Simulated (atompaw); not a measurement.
**Pseudopotential generation for I: PAW (atompaw), PBE**

Task: generate the file, and judge it by its logarithmic derivatives, its ghosts and its cutoff.

The numbers are computed with atompaw 4.2.0.5 (PBE, scalar-relativistic, spin-unpolarised reference atom).

### 1 Starting point

Typed settings, in words:

| Quantity | Value |
| --- | --- |
| element | iodine (I, Z = 53) |
| type | PAW |
| frozen core | [Kr] 4d10 |
| valence charge | 7 |
| reference configuration | 5s2 5p5 |
| partial waves | 5s (bound): rc 1.85 bohr; 5s channel at -0.95 Ry: rc 1.85 bohr; 5p (bound): rc 2.10 bohr; 5p channel at 2.8 Ry: rc 2.10 bohr; 5d channel at 0.2 Ry: rc 2.10 bohr; 5d channel at 1.55 Ry: rc 1.85 bohr |
| local potential | troulliermartins scheme with l = 3 at -0.5 Ry, radius 1.65 bohr |
| core correction | smooth core density matched at 1.20 bohr |
| augmentation charge | sinc compensation charge, radius 1.60 bohr; PAW radius 2.10 bohr; waves and projectors: custom rrkj vanderbiltortho |

The nodes and maxima of the atom's own shells, from an earlier all-electron run, set the scale for the radii.

All-electron outer shells of the reference configuration (PBE, scalar-relativistic, ld1.x):

```tsv
shell	level (eV)	outermost node (bohr)	outermost maximum (bohr)
4p	-127.57	0.37	0.72
4d	-50.28	0.35	0.78
5s	-17.41	0.88	1.70
5p	-7.09	0.96	2.02
```

### 2 Generation

File I.input:

```
I 53
GGA-PBE scalarrelativistic loggrid 1500 logderivrange -3 5 201
5 5 4 0 0 0
5 1 5
0 0 0
c
c
c
c
v
c
c
c
v
c
c
2
2.10 1.60 1.65 1.20
y
-0.95
n
y
2.8
n
y
0.2
y
1.55
n
custom rrkj vanderbiltortho sinc
3 -0.5 troulliermartins
1.85
1.85
2.10
2.10
2.10
1.85
PWSCFOUT
UPFDX 0.0125d0 UPFXMIN -7.d0 UPFZMESH 53.d0
END
```

On the command line:

```console
$ atompaw < I.input > I.log
```

The output, the file I (summary file):

```text
 Completed calculations for I (AE)

 Exchange-correlation type: GGA, Perdew-Burke-Ernzerhof

 Radial integration grid is logarithmic 
 r0 =   1.6479931E-04 h =   8.7343635E-03   n =      1500 rmax =   8.0000000E+01

 Scalar relativistic calculation

 AEatom converged in  30 iterations
   nz     =  53.00
   delta  =       6.197739868022E-16

 All Electron Orbital energies:         
  n  l      occupancy      energy
  1  0      2.0000000E+00 -2.4243583E+03
  2  0      2.0000000E+00 -3.7456922E+02
  3  0      2.0000000E+00 -7.5599779E+01
  4  0      2.0000000E+00 -1.3273472E+01
  5  0      2.0000000E+00 -1.2794262E+00
  2  1      6.0000000E+00 -3.3617964E+02
  3  1      6.0000000E+00 -6.3161017E+01
  4  1      6.0000000E+00 -9.3761699E+00
  5  1      5.0000000E+00 -5.2080791E-01
  3  2      1.0000000E+01 -4.4537716E+01
  4  2      1.0000000E+01 -3.6954194E+00

 Total energy
   Total                    :   -14232.79386197086205

 ---
 Completed calculations for I (SC)

 Exchange-correlation type: GGA, Perdew-Burke-Ernzerhof

 Radial integration grid is logarithmic 
 r0 =   1.6479931E-04 h =   8.7343635E-03   n =      1500 rmax =   8.0000000E+01

 Scalar relativistic calculation

 SCatom converged in   2 iterations
   nz     =  53.00
   delta  =       9.209804469606E-17

 Valence Electron Orbital energies:         
  n  l      occupancy      energy
   5  0      2.0000000E+00 -1.2794262E+00
   5  1      5.0000000E+00 -5.2080791E-01

 Total energy
   Total                    :   -14232.79386196792075
   Valence                  :     -378.79577086691080

 PAW parameters: 
       lmax =            2
         rc =    2.1137329064859194     
        irc =         1084
   rc_shape =    1.6123069185728598     
    rc_vloc =    1.6551170906778561     
    rc_core =    1.2085217048262642     
   Vloc: Norm-conserving Troullier-Martins with l= 3;e=  -5.0000E-01
   Projector type: RRKJ pseudization + Vanderbilt ortho.
   Sinc^2 compensation charge shape zeroed at   1.6123E+00

 Number of basis functions     6
 No.   n  nodes  l      Energy         Cp coeff         Occ
  1    5    4    0   -0.1279426E+01  0.1657085E+04  0.2000000E+01
  2  999    5    0   -0.9500000E+00  0.6155517E+03  0.0000000E+00
  3    5    3    1   -0.5208079E+00  0.1983513E+02  0.5000000E+01
  4  999    4    1    0.2800000E+01  0.5870887E-02  0.0000000E+00
  5  999    2    2    0.2000000E+00  0.1420660E+04  0.0000000E+00
  6  999    3    2    0.1550000E+01  0.1153531E+04  0.0000000E+00

 Eigenvalues of overlap operator (in the basis of projectors):
    1        8.51717909E-04
    2        2.05945551E-01
    3        2.60451698E+00
    4        1.63517972E+01
    5        2.98450919E+03
    6        1.11957823E+10

 Orbital leakage outside PAW augmentation regions
   orb  is_core?  %out_of_sphere
   1 0    T           0.00
   2 0    T          -0.00
   3 0    T           0.00
   4 0    T           0.01
   5 0    F          36.66
   2 1    T           0.00
   3 1    T           0.00
   4 1    T           0.05
   5 1    F          60.69
   3 2    T           0.00
   4 2    T           0.78

 Summary of PAW energies
   Total valence energy     :   -378.79579383761427
   Smooth energy            :      3.77680101476122
   One center               :   -382.57259485237546
   Smooth kinetic           :      6.93749117025126
   Vloc energy              :     -5.10916093441606
   Smooth exch-corr         :    -35.64485641223756
   One-center xc            :   -326.37276002797950
```

Run time: 3.5 s. Hardware: 1 thread, shared host.

All-electron and pseudo partial waves u(r) = r·R(r), from the program's wave files:

```csv
r (bohr),5p AE,5p PS
0.081,-0.1187,0.0037
0.162,0.1341,0.0148
0.242,0.2107,0.0326
0.323,0.0876,0.0572
0.404,-0.0959,0.0877
0.485,-0.2442,0.1234
0.565,-0.3220,0.1627
0.646,-0.3310,0.2059
0.727,-0.2847,0.2513
0.808,-0.2015,0.2980
0.888,-0.0991,0.3444
0.969,0.0127,0.3908
1.050,0.1240,0.4358
1.131,0.2291,0.4786
1.212,0.3246,0.5187
1.292,0.4080,0.5551
1.373,0.4808,0.5884
1.454,0.5421,0.6178
1.535,0.5924,0.6434
1.615,0.6322,0.6647
1.696,0.6632,0.6822
1.777,0.6859,0.6959
1.858,0.7012,0.7056
1.938,0.7100,0.7114
2.019,0.7132,0.7134
2.100,0.7116,0.7116
```

### 3 Logarithmic derivatives

Taken from the files of the generation run. The phase is arctan(r·u′/u) with u = r·R, unwrapped, with energies in Ry. A pole is an energy at which the radial function vanishes at the test radius. The pseudo phase is shifted by a multiple of π to meet the all-electron one at the reference energy. Levels narrower than the energy grid can be missing from the poles. The last column is the largest difference on the grid between −1 and +1 Ry.

```tsv
channel	radius (bohr)	reference (Ry)	poles AE	poles PS	window around the reference with phases within 0.05 rad (Ry)	largest difference near zero (rad)
s	2.11	-1.28	1.13	1.13	the whole range	0.000
p	2.11	-0.52	2.92	2.92	the whole range	0.000
d	2.11	0.20	none	2.02, 3.32	below 1.9	0.003
```

Phases (rad) along the scan:

```csv
E (Ry),d AE,d PS,p AE,p PS
-3.00,1.377,1.328,1.201,1.202
-2.52,1.334,1.309,1.141,1.142
-2.04,1.300,1.286,1.049,1.049
-1.56,1.264,1.256,0.891,0.891
-1.08,1.220,1.216,0.580,0.580
-0.60,1.163,1.161,-0.037,-0.037
-0.12,1.081,1.080,-0.728,-0.728
0.36,0.951,0.951,-1.106,-1.106
0.84,0.723,0.722,-1.293,-1.293
1.32,0.290,0.289,-1.400,-1.401
1.80,-0.356,-0.364,-1.470,-1.470
2.28,-0.861,-3.950,-1.520,-1.520
2.76,-1.132,-4.240,-1.559,-1.559
3.24,-1.282,-4.436,-1.591,-1.591
3.72,-1.375,-7.594,-1.620,-1.620
4.20,-1.438,-7.666,-1.647,-1.647
4.68,-1.485,-7.713,-1.674,-1.675
```

### 4 Cutoff and ghost test in a Bessel basis

This step uses the generator's waves and projectors in a separate script. Basis: spherical Bessel functions vanishing at 20 bohr, q² up to the cutoff; potential fixed at the reference.

All-electron valence levels (Ry): 5s -1.2794, 5p -0.5208. The lowest levels of each channel (Ry) by cutoff; the last column sums, over occupied levels, occupation times the distance from the level at 400 Ry. A positive value at high cutoff is not a bound level.

```csv
cutoff (Ry),s #1,s #2,p #1,p #2,d #1,f #1,Σ f·Δε (mRy)
8,-1.2762,-0.0375,-0.5196,0.0271,0.0611,0.1150,12.9
10,-1.2776,-0.0375,-0.5204,0.0271,0.0611,0.1150,5.9
15,-4.4637,-1.2778,-0.5207,0.0271,0.0610,0.1150,4.2
18,-10.4240,-1.2789,-0.5208,0.0271,0.0610,0.1150,1.8
21,-13.7594,-1.2792,-0.5208,0.0271,0.0610,0.1150,0.9
25,-16.3562,-1.2794,-0.5209,0.0271,0.0610,0.1150,0.3
30,-18.9647,-1.2794,-0.5209,0.0271,0.0610,0.1150,0.3
400,-21.6220,-1.2795,-5.6560,-0.5209,0.0610,0.1150,0.0
```

The sum stays within 10 mRy from 10 Ry and within 1 mRy from 21 Ry. The sum leaves out empty levels, which can need more. Ghost test: ghost states, bound below the all-electron valence or empty levels of the same l: s at -294.2 eV, p at -77.0 eV.

### 5 Outcome

| quantity | value |
| --- | --- |
| cutoffs for 10 and 1 mRy, occupied levels | 10 Ry and 21 Ry |
| bound ghosts | s at -294.18 eV, p at -76.95 eV |
| largest phase difference near zero energy, channels read | 0.003 rad |
| lowest eigenvalue of the overlap (Bessel basis) | 0.232 (s) |
| share of valence orbitals outside the PAW sphere | 5s 37 %, 5p 61 % |
| UPF file | written |

**Reading.** A bound ghost (s, p) makes it unfit for use: electrons can fall into a state that the atom doesn't have. It counts as soft on the atom at that tolerance, with 10 Ry needed at the looser tolerance. The slowest occupied level is 5s: taken alone it needs 18 Ry to come within 1 mRy, against 10 Ry for 5p. Near zero energy the phases of the channels with partial waves agree within 0.003 rad. These are tests on the free atom; a crystal test is still owed.
